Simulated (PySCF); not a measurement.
# CH₆B₂O: core binding energies at several levels of theory, part 3 of 3

PySCF 2.14.0. Atoms count from 0. The steps go on from the part before.

### Step 8. X-ray photoelectron lines: SCAN, X2C

Job settings and geometry (Å):

```
{"job": {"kind": "xps", "basis": "def2-TZVP"}, "charge": 0, "multiplicity": 1}
B      1.709718     0.124134     0.249214
C      0.380506    -0.042434    -0.540454
O     -0.736382     0.668802    -0.047912
B     -1.833192     0.074049     0.434670
H      2.686276    -0.446305    -0.177954
H      1.783858     0.789519     1.253105
H      0.574488     0.281707    -1.583199
H      0.157877    -1.127731    -0.625238
H     -2.712319     0.793911     0.845868
H     -1.915838    -1.139755     0.444003
```

With the program's defaults for keys left out, this is: delta-SCF UKS SCAN, def2-TZVP on the ionised atom, pcseg-1 elsewhere, spin-free X2C.

Log:

```text
ground state, core basis on atom 0 (B), 103 functions
  cycle   1  E = -166.54425480  |g| = 5.08e-01
  cycle   2  E = -166.37811171  |g| = 1.04e+00
  cycle   3  E = -166.59581426  |g| = 1.16e-01
  cycle   4  E = -166.59902009  |g| = 2.39e-02
  cycle   5  E = -166.59918883  |g| = 7.71e-03
  cycle   6  E = -166.59920307  |g| = 2.81e-03
  cycle   7  E = -166.59920433  |g| = 6.48e-04
  cycle   8  E = -166.59920346  |g| = 1.25e-04
  E(ground) = -166.60705281 Eh
hole in B 1s of atom 0
  cycle   1  E = -158.96972067  |g| = 1.12e+00
  cycle   2  E = -157.11069788  |g| = 1.69e+00
  cycle   3  E = -159.14548766  |g| = 5.26e-01
  cycle   4  E = -159.33844076  |g| = 1.48e-01
  cycle   5  E = -159.18114000  |g| = 3.84e-01
  cycle   6  E = -159.34402543  |g| = 1.12e-01
  cycle   7  E = -159.21962278  |g| = 3.38e-01
  cycle   8  E = -159.24290713  |g| = 3.08e-01
  cycle   9  E = -159.24710805  |g| = 3.04e-01
  cycle  10  E = -159.27070689  |g| = 2.80e-01
  cycle  11  E = -159.35603674  |g| = 4.30e-02
  cycle  12  E = -159.35682545  |g| = 2.09e-02
  cycle  13  E = -159.35595497  |g| = 3.61e-02
  cycle  14  E = -159.35471329  |g| = 5.61e-02
  cycle  15  E = -159.35518377  |g| = 4.96e-02
  cycle  16  E = -159.35719853  |g| = 1.16e-02
  cycle  17  E = -159.35730374  |g| = 3.24e-03
  cycle  18  E = -159.35728359  |g| = 5.86e-03
  cycle  19  E = -159.35730987  |g| = 1.96e-03
  cycle  20  E = -159.35731305  |g| = 1.47e-04
  E(ion) = -159.36634126 Eh   <S^2> = 1.0598   hole on atom = 1.000   binding energy = 197.030 eV
ground state, core basis on atom 1 (C), 103 functions
  cycle   1  E = -166.60833788  |g| = 1.54e-02
  cycle   2  E = -166.60835027  |g| = 1.19e-02
  cycle   3  E = -166.60838243  |g| = 4.11e-03
  cycle   4  E = -166.60838742  |g| = 1.03e-03
  cycle   5  E = -166.60838751  |g| = 5.28e-04
  cycle   6  E = -166.60838678  |g| = 1.10e-04
  E(ground) = -166.61522890 Eh
hole in C 1s of atom 1
  cycle   1  E = -155.31437695  |g| = 1.47e+00
  cycle   2  E = -153.94688782  |g| = 2.04e+00
  cycle   3  E = -155.71037518  |g| = 5.50e-01
  cycle   4  E = -155.79961518  |g| = 3.82e-01
  cycle   5  E = -155.85136567  |g| = 9.50e-02
  cycle   6  E = -155.85477823  |g| = 2.25e-02
  cycle   7  E = -155.85507271  |g| = 4.22e-03
  cycle   8  E = -155.85509502  |g| = 2.00e-03
  cycle   9  E = -155.85509992  |g| = 8.48e-04
  cycle  10  E = -155.85510116  |g| = 2.22e-04
  E(ion) = -155.86063860 Eh   <S^2> = 0.7711   hole on atom = 1.000   binding energy = 292.647 eV
ground state, core basis on atom 2 (O), 103 functions
  cycle   1  E = -166.63290371  |g| = 5.38e-02
  cycle   2  E = -166.63112665  |g| = 1.11e-01
  cycle   3  E = -166.63342404  |g| = 7.10e-03
  cycle   4  E = -166.63343359  |g| = 2.43e-03
  cycle   5  E = -166.63343521  |g| = 5.64e-04
  cycle   6  E = -166.63343523  |g| = 1.03e-04
  E(ground) = -166.63795109 Eh
hole in O 1s of atom 2
  cycle   1  E = -146.00345223  |g| = 2.14e+00
  cycle   2  E = -145.44697599  |g| = 2.04e+00
  cycle   3  E = -146.70599692  |g| = 5.07e-01
  cycle   4  E = -146.79254607  |g| = 1.35e-01
  cycle   5  E = -146.80076459  |g| = 5.09e-02
  cycle   6  E = -146.80189963  |g| = 5.65e-03
  cycle   7  E = -146.80191671  |g| = 2.18e-03
  cycle   8  E = -146.80191944  |g| = 5.37e-04
  cycle   9  E = -146.80191957  |g| = 1.78e-04
  E(ion) = -146.80709691 Eh   <S^2> = 0.7614   hole on atom = 1.000   binding energy = 539.625 eV
ground state, core basis on atom 3 (B), 103 functions
  cycle   1  E = -166.60135631  |g| = 9.06e-02
  cycle   2  E = -166.59677887  |g| = 1.78e-01
  cycle   3  E = -166.60278983  |g| = 8.64e-03
  cycle   4  E = -166.60280729  |g| = 1.95e-03
  cycle   5  E = -166.60280853  |g| = 3.33e-04
  E(ground) = -166.61036462 Eh
hole in B 1s of atom 3
  cycle   1  E = -158.98411916  |g| = 1.13e+00
  cycle   2  E = -157.06824242  |g| = 1.60e+00
  cycle   3  E = -159.09506755  |g| = 6.18e-01
  cycle   4  E = -159.32216957  |g| = 2.65e-01
  cycle   5  E = -159.33418862  |g| = 2.78e-01
  cycle   6  E = -159.36439488  |g| = 4.41e-02
  cycle   7  E = -159.36567600  |g| = 1.48e-02
  cycle   8  E = -159.36588833  |g| = 7.11e-03
  cycle   9  E = -159.36596402  |g| = 5.79e-03
  cycle  10  E = -159.36604220  |g| = 3.80e-03
  cycle  11  E = -159.36608366  |g| = 1.92e-03
  cycle  12  E = -159.36609023  |g| = 4.73e-04
  E(ion) = -159.37394936 Eh   <S^2> = 0.8299   hole on atom = 1.000   binding energy = 196.913 eV
```

Wall time 17 s (1 thread of Arm Neoverse V1, shared host); peak memory 0.44 GiB.

Binding energies by hole, beside the orbital energy of the ground state; the difference holds orbital relaxation and, for a density functional, its self-interaction error:

| hole | stands for | environment | ΔSCF (eV) | −ε (eV) | ⟨S²⟩ |
| --- | --- | --- | --- | --- | --- |
| B1s on B0 | B0 | boron bonded to C, 2 H | 197.03 (doubtful) | 180.7 | 1.060 |
| C1s on C1 | C1 | sp3 CH2 bonded to B and O | 292.65 | 274.9 | 0.771 |
| O1s on O2 | O2 | oxygen bonded to C, B | 539.63 | 517.3 | 0.761 |
| B1s on B3 | B3 | boron bonded to O, 2 H | 196.91 | 180.4 | 0.830 |

Doubtful: the ion did not converge, its hole moved, or its ⟨S²⟩ is well above 0.75.

### Step 9. Core-electron binding energies: SCAN, non-relativistic

Same as in step 8 but for these lines:

```diff
@@ -1,2 +1,2 @@
-{"job": {"kind": "xps", "basis": "def2-TZVP"}, "charge": 0, "multiplicity": 1}
+{"job": {"kind": "xps", "x2c": false}, "charge": 0, "multiplicity": 1}
 B      1.709718     0.124134     0.249214
```

With the program's defaults for keys left out, this is: delta-SCF UKS SCAN, pcX-2 on the ionised atom, pcseg-1 elsewhere, non-relativistic.

Log:

```text
ground state, core basis on atom 0 (B), 117 functions
  cycle   1  E = -166.46762546  |g| = 5.03e-01
  cycle   2  E = -166.30816540  |g| = 1.03e+00
  cycle   3  E = -166.51806643  |g| = 1.16e-01
  cycle   4  E = -166.52123189  |g| = 2.35e-02
  cycle   5  E = -166.52139592  |g| = 7.43e-03
  cycle   6  E = -166.52140790  |g| = 2.76e-03
  cycle   7  E = -166.52140991  |g| = 6.34e-04
  cycle   8  E = -166.52140975  |g| = 1.13e-04
  E(ground) = -166.52947751 Eh
hole in B 1s of atom 0
  cycle   1  E = -158.89363556  |g| = 1.14e+00
  cycle   2  E = -156.93317260  |g| = 1.89e+00
  cycle   3  E = -159.13062724  |g| = 4.67e-01
  cycle   4  E = -159.28209265  |g| = 1.57e-01
  cycle   5  E = -159.11730168  |g| = 3.99e-01
  cycle   6  E = -159.28390909  |g| = 1.07e-01
  cycle   7  E = -159.15641402  |g| = 3.51e-01
  cycle   8  E = -159.17055526  |g| = 3.26e-01
  cycle   9  E = -159.17746187  |g| = 3.18e-01
  cycle  10  E = -159.18113091  |g| = 3.15e-01
  cycle  11  E = -159.18118108  |g| = 3.15e-01
  cycle  12  E = -159.19065589  |g| = 3.05e-01
  cycle  13  E = -159.18839970  |g| = 3.08e-01
  cycle  14  E = -159.29486830  |g| = 3.28e-02
  cycle  15  E = -159.29582323  |g| = 1.68e-02
  cycle  16  E = -159.28750428  |g| = 1.03e-01
  cycle  17  E = -159.28732806  |g| = 1.04e-01
  cycle  18  E = -159.28692177  |g| = 1.05e-01
  cycle  19  E = -159.29532382  |g| = 3.84e-02
  cycle  20  E = -159.29499409  |g| = 4.23e-02
  cycle  21  E = -159.29596975  |g| = 2.30e-02
  cycle  22  E = -159.29629612  |g| = 9.90e-03
  cycle  23  E = -159.29636599  |g| = 2.91e-03
  cycle  24  E = -159.29636902  |g| = 2.26e-03
  cycle  25  E = -159.29637213  |g| = 8.31e-04
  cycle  26  E = -159.29637229  |g| = 1.47e-04
  E(ion) = -159.30467269 Eh   <S^2> = 1.0961   hole on atom = 1.000   binding energy = 196.597 eV
ground state, core basis on atom 1 (C), 117 functions
  cycle   1  E = -166.53115079  |g| = 3.92e-02
  cycle   2  E = -166.53115607  |g| = 1.26e-02
  cycle   3  E = -166.53115243  |g| = 1.39e-02
  cycle   4  E = -166.53119072  |g| = 3.22e-03
  cycle   5  E = -166.53119233  |g| = 8.58e-04
  cycle   6  E = -166.53119224  |g| = 9.38e-05
  E(ground) = -166.53764284 Eh
hole in C 1s of atom 1
  cycle   1  E = -155.23857299  |g| = 1.50e+00
  cycle   2  E = -153.78382120  |g| = 2.22e+00
  cycle   3  E = -155.67460184  |g| = 5.10e-01
  cycle   4  E = -155.73726081  |g| = 3.89e-01
  cycle   5  E = -155.79106904  |g| = 9.80e-02
  cycle   6  E = -155.79459721  |g| = 2.05e-02
  cycle   7  E = -155.79483543  |g| = 5.04e-03
  cycle   8  E = -155.79485914  |g| = 2.05e-03
  cycle   9  E = -155.79486500  |g| = 9.92e-04
  cycle  10  E = -155.79486598  |g| = 2.25e-04
  E(ion) = -155.80021933 Eh   <S^2> = 0.7724   hole on atom = 1.000   binding energy = 292.180 eV
ground state, core basis on atom 2 (O), 117 functions
  cycle   1  E = -166.55753236  |g| = 6.73e-02
  cycle   2  E = -166.55606680  |g| = 1.01e-01
  cycle   3  E = -166.55788651  |g| = 2.21e-02
  cycle   4  E = -166.55796370  |g| = 4.88e-03
  cycle   5  E = -166.55797037  |g| = 7.69e-04
  cycle   6  E = -166.55797048  |g| = 1.60e-04
  E(ground) = -166.56212827 Eh
hole in O 1s of atom 2
  cycle   1  E = -145.94199059  |g| = 2.22e+00
  cycle   2  E = -145.34344875  |g| = 2.28e+00
  cycle   3  E = -146.69826380  |g| = 4.36e-01
  cycle   4  E = -146.75280747  |g| = 1.48e-01
  cycle   5  E = -146.76300538  |g| = 4.75e-02
  cycle   6  E = -146.76397600  |g| = 8.23e-03
  cycle   7  E = -146.76400598  |g| = 2.15e-03
  cycle   8  E = -146.76400881  |g| = 6.79e-04
  cycle   9  E = -146.76400915  |g| = 1.80e-04
  E(ion) = -146.76849841 Eh   <S^2> = 0.7620   hole on atom = 1.000   binding energy = 538.612 eV
ground state, core basis on atom 3 (B), 117 functions
  cycle   1  E = -166.52287130  |g| = 1.01e-01
  cycle   2  E = -166.51759401  |g| = 1.92e-01
  cycle   3  E = -166.52453473  |g| = 1.14e-02
  cycle   4  E = -166.52456013  |g| = 4.34e-03
  cycle   5  E = -166.52456510  |g| = 6.27e-04
  cycle   6  E = -166.52456530  |g| = 2.30e-04
  E(ground) = -166.53245607 Eh
hole in B 1s of atom 3
  cycle   1  E = -158.90739839  |g| = 1.15e+00
  cycle   2  E = -156.89732119  |g| = 1.79e+00
  cycle   3  E = -159.09924731  |g| = 5.42e-01
  cycle   4  E = -159.27102050  |g| = 2.49e-01
  cycle   5  E = -159.27348585  |g| = 2.69e-01
  cycle   6  E = -159.30202448  |g| = 3.92e-02
  cycle   7  E = -159.30298281  |g| = 1.51e-02
  cycle   8  E = -159.30319592  |g| = 8.58e-03
  cycle   9  E = -159.30328566  |g| = 6.35e-03
  cycle  10  E = -159.30336476  |g| = 4.04e-03
  cycle  11  E = -159.30340277  |g| = 1.31e-03
  cycle  12  E = -159.30340463  |g| = 4.37e-04
  E(ion) = -159.31069346 Eh   <S^2> = 0.8455   hole on atom = 1.000   binding energy = 196.514 eV
```

It took 20 s on 1 thread of Arm Neoverse V1, shared host; peak memory 0.44 GiB.

The holes in one table. −ε is the ground-state orbital energy:

| hole | stands for | environment | ΔSCF (eV) | −ε (eV) | ⟨S²⟩ |
| --- | --- | --- | --- | --- | --- |
| B1s on B0 | B0 | boron bonded to C, 2 H | 196.60 (doubtful) | 180.7 | 1.096 |
| C1s on C1 | C1 | sp3 CH2 bonded to B and O | 292.18 | 275.0 | 0.772 |
| O1s on O2 | O2 | oxygen bonded to C, B | 538.61 | 517.0 | 0.762 |
| B1s on B3 | B3 | boron bonded to O, 2 H | 196.51 | 180.4 | 0.845 |

Doubtful: the ion did not converge, its hole moved, or its ⟨S²⟩ is well above 0.75. Rows just under that mark are hardly safer.

### Step 10. Outcome

This closing draws on all 3 parts.

```
                                                                      quantity                    value
                                              C1s binding energies, SCAN/pcX-2             C1 292.28 eV
                                              O1s binding energies, SCAN/pcX-2             O2 538.99 eV
                  B1s binding energies, SCAN/pcX-2 (standing for 1 of 2 atoms)             B3 196.56 eV
                                             B1s binding energies, B3LYP/pcX-2  B0 197.07, B3 196.91 eV
                                             C1s binding energies, B3LYP/pcX-2             C1 292.32 eV
                                             O1s binding energies, B3LYP/pcX-2             O2 538.75 eV
                                              B1s binding energies, PBE0/pcX-2  B0 196.40, B3 196.21 eV
                                              C1s binding energies, PBE0/pcX-2             C1 291.77 eV
                                              O1s binding energies, PBE0/pcX-2             O2 538.28 eV
                                               C1s binding energies, PBE/pcX-2             C1 291.40 eV
                                               O1s binding energies, PBE/pcX-2             O2 538.11 eV
                   B1s binding energies, PBE/pcX-2 (standing for 1 of 2 atoms)             B3 195.70 eV
                    B1s binding energies, HF/pcX-2 (standing for 1 of 2 atoms)             B0 196.75 eV
                                                C1s binding energies, HF/pcX-2             C1 292.04 eV
                                                O1s binding energies, HF/pcX-2             O2 537.98 eV
                                              C1s binding energies, SCAN/pcX-1             C1 292.28 eV
                                              O1s binding energies, SCAN/pcX-1             O2 539.10 eV
                  B1s binding energies, SCAN/pcX-1 (standing for 1 of 2 atoms)             B3 196.56 eV
                                          C1s binding energies, SCAN/def2-TZVP             C1 292.65 eV
                                          O1s binding energies, SCAN/def2-TZVP             O2 539.63 eV
              B1s binding energies, SCAN/def2-TZVP (standing for 1 of 2 atoms)             B3 196.91 eV
                            C1s binding energies, SCAN/pcX-2, non-relativistic             C1 292.18 eV
                            O1s binding energies, SCAN/pcX-2, non-relativistic             O2 538.61 eV
B1s binding energies, SCAN/pcX-2, non-relativistic (standing for 1 of 2 atoms)             B3 196.51 eV
```

**Reading.** At B3LYP/pcX-2: B0 (boron bonded to C, 2 H) binds its B1s electron 0.15 eV more tightly than B3 (boron bonded to O, 2 H). At PBE0/pcX-2: B0 (boron bonded to C, 2 H) binds its B1s electron 0.19 eV more tightly than B3 (boron bonded to O, 2 H).
